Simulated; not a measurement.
# Yb²⁺ in [Xe] 4f14: an all-electron calculation

What are the levels of the ytterbium ion Yb2+, how large are its shells, and how does its energy divide?

Method: scalar-relativistic Kohn-Sham, XLYP, spin-polarised, spherical densities, finite nucleus. Code: a radial shooting solver on a logarithmic mesh, Libxc functionals.

## 1. Starting point

| Property | Result |
| --- | --- |
| element | ytterbium (Z = 70) |
| charge | +2 |
| electrons | 68 |
| configuration | [Xe] 4f14 |
| nuclear rms radius | 5.3108 fm |

The outer shells:

Yb²⁺
```
[Xe] core
4f [↑↓][↑↓][↑↓][↑↓][↑↓][↑↓][↑↓]
```

In the logs a row gives level, spin channel, occupation and eigenvalue; Etot, Ekin, Encl (electron-nucleus), Eh (Hartree) and Exc are energies, all in hartree; err is the last residual, it the number of iterations.

## 2. The calculation

The run's settings:

```text
Z 70
configuration [Xe] 4f14
relativity scalar-relativistic
functional xlyp
spin polarised
nucleus finite rms 5.3108 fm
c 137.035999084
```

The run is started by

```sh
> python run_ks.py task.json out
```

All runs below come from this command, one after another.

What it wrote:

```text
1s      1   1.0000       -2250.99597791
2s      1   1.0000        -381.84246214
2p      1   3.0000        -336.65916138
3s      1   1.0000         -86.47280407
3p      1   3.0000         -72.84850064
3d      1   5.0000         -56.24387342
4s      1   1.0000         -17.43419399
4p      1   3.0000         -12.96165327
4d      1   5.0000          -7.07190950
4f      1   7.0000          -0.64573600
5s      1   1.0000          -2.55861954
5p      1   3.0000          -1.54568178
1s      2   1.0000       -2250.99597791
2s      2   1.0000        -381.84246214
2p      2   3.0000        -336.65916138
3s      2   1.0000         -86.47280407
3p      2   3.0000         -72.84850064
3d      2   5.0000         -56.24387342
4s      2   1.0000         -17.43419399
4p      2   3.0000         -12.96165327
4d      2   5.0000          -7.07190950
4f      2   7.0000          -0.64573600
5s      2   1.0000          -2.55861954
5p      2   3.0000          -1.54568178
Etot -14059.197458667357
Ekin 15317.958497268657
Encl -34566.49304137338
Eh 5483.514098186668
Exc -294.1770127493
err 6.117292701405671e-09
it 17
```

Residual by iteration: 1.5e+01, 5.8e+00, 2.0e+00, 3.4e+00, 3.1e-01, 3.3e-01, 1.8e-01, 2.5e-02, 5.7e-03, 7.6e-04, 1.5e-04, 7.5e-05, 3.4e-05, 2.4e-06, 4.4e-08, 6.1e-09, 6.1e-09.

## 3. Shells

Radial moments (bohr):

| level | occupation | energy (eV) | <r> | outermost maximum (interpolated) | 90 % within | nodes |
| --- | --- | --- | --- | --- | --- | --- |
| 1s | 2 | -61253 | 0.01966 | 0.0124 | 0.0357 | 0 |
| 2s | 2 | -10390.5 | 0.08334 | 0.0706 | 0.129 | 1 |
| 2p | 6 | -9161.0 | 0.07414 | 0.0576 | 0.121 | 0 |
| 3s | 2 | -2353.0 | 0.2167 | 0.199 | 0.318 | 2 |
| 3p | 6 | -1982.3 | 0.2162 | 0.197 | 0.323 | 1 |
| 3d | 10 | -1530.5 | 0.1961 | 0.160 | 0.305 | 0 |
| 4s | 2 | -474.41 | 0.4879 | 0.455 | 0.701 | 3 |
| 4p | 6 | -352.70 | 0.5183 | 0.476 | 0.754 | 2 |
| 4d | 10 | -192.44 | 0.5602 | 0.491 | 0.843 | 1 |
| 5s | 2 | -69.624 | 1.207 | 1.07 | 1.75 | 4 |
| 5p | 6 | -42.060 | 1.443 | 1.23 | 2.13 | 3 |
| 4f | 14 | -17.571 | 0.7819 | 0.483 | 1.37 | 0 |

Radial density 4πr²ρ:

| r (bohr) | 4πr²ρ (e/bohr) |
| --- | --- |
| 0.000823 | 4.416 |
| 0.00126 | 8.619 |
| 0.00191 | 16.09 |
| 0.00289 | 28.63 |
| 0.00442 | 47.86 |
| 0.00669 | 71.09 |
| 0.0101 | 90.36 |
| 0.0155 | 93.71 |
| 0.0235 | 84.59 |
| 0.0356 | 94.60 |
| 0.0544 | 124.8 |
| 0.0825 | 111.4 |
| 0.125 | 99.98 |
| 0.191 | 109.5 |
| 0.290 | 57.98 |
| 0.439 | 65.18 |
| 0.671 | 39.90 |
| 1.02 | 16.65 |
| 1.54 | 7.574 |
| 2.36 | 1.333 |
| 3.57 | 0.07648 |

Electron localisation function: r (bohr), ELF and a bar.

```
 0.000718  1.00 ##############################
  0.00109  1.00 ##############################
  0.00166  1.00 ##############################
  0.00252  1.00 ##############################
  0.00382  1.00 ##############################
  0.00584  1.00 ##############################
  0.00886  0.98 ##############################
   0.0134  0.91 ###########################
   0.0205  0.54 ################
   0.0311  0.34 ##########
   0.0471  0.66 ####################
   0.0720  0.68 ####################
    0.109  0.34 ##########
    0.166  0.69 #####################
    0.253  0.45 #############
    0.383  0.49 ###############
    0.581  0.67 ####################
    0.888  0.34 ##########
     1.35  0.56 #################
     2.04  0.36 ###########
     3.12  0.02
```

Radial Coulomb (F) and exchange (G) integrals, eV:

| integral | shells | value |
| --- | --- | --- |
| F0 | 4f, 4f | 33.101 |
| F2 | 4f, 4f | 15.254 |
| F4 | 4f, 4f | 9.484 |
| F6 | 4f, 4f | 6.800 |
| F0 | 4f, 5p | 20.436 |
| F2 | 4f, 5p | 6.826 |
| G2 | 4f, 5p | 3.690 |
| G4 | 4f, 5p | 2.786 |
| F0 | 4f, 5s | 23.427 |
| G3 | 4f, 5s | 4.382 |

X-ray form factor f at sin θ/λ (1/Å): 0.05: 67.34, 0.15: 62.70, 0.25: 55.84, 0.4: 45.89, 0.6: 35.91, 1: 23.47, 1.5: 16.50.

## 4. Results

| quantity | value |
| --- | --- |
| total energy | -14059.1975 hartree |
| exchange-correlation share of it | 2.09 % |
| −T/E | 1.0895 |
| highest occupied level | 4f, -17.571 eV |
| most extended occupied level | 5p up, <r> = 1.44 bohr |
| radius at density 0.001 e/bohr³ | 3.32 bohr |
| maxima of the radial density | 4 |
| ionisation energy, NIST | 25.05 (semi-emp.) eV |

What this shows: The radial density shows 4 maxima for 5 occupied principal shells; where shells overlap, one shows as a shoulder or not at all. −T/E is 1.090: with relativity the kinetic term as defined here no longer equals −E. The top level binds by 17.571 eV, 70 % of the NIST ionisation energy of 25.05 eV; the potential of a semilocal functional falls off too fast, so its top eigenvalue is too shallow. 

Cost: the run behind this took 0.4 s of wall time on one thread (processor not recorded).
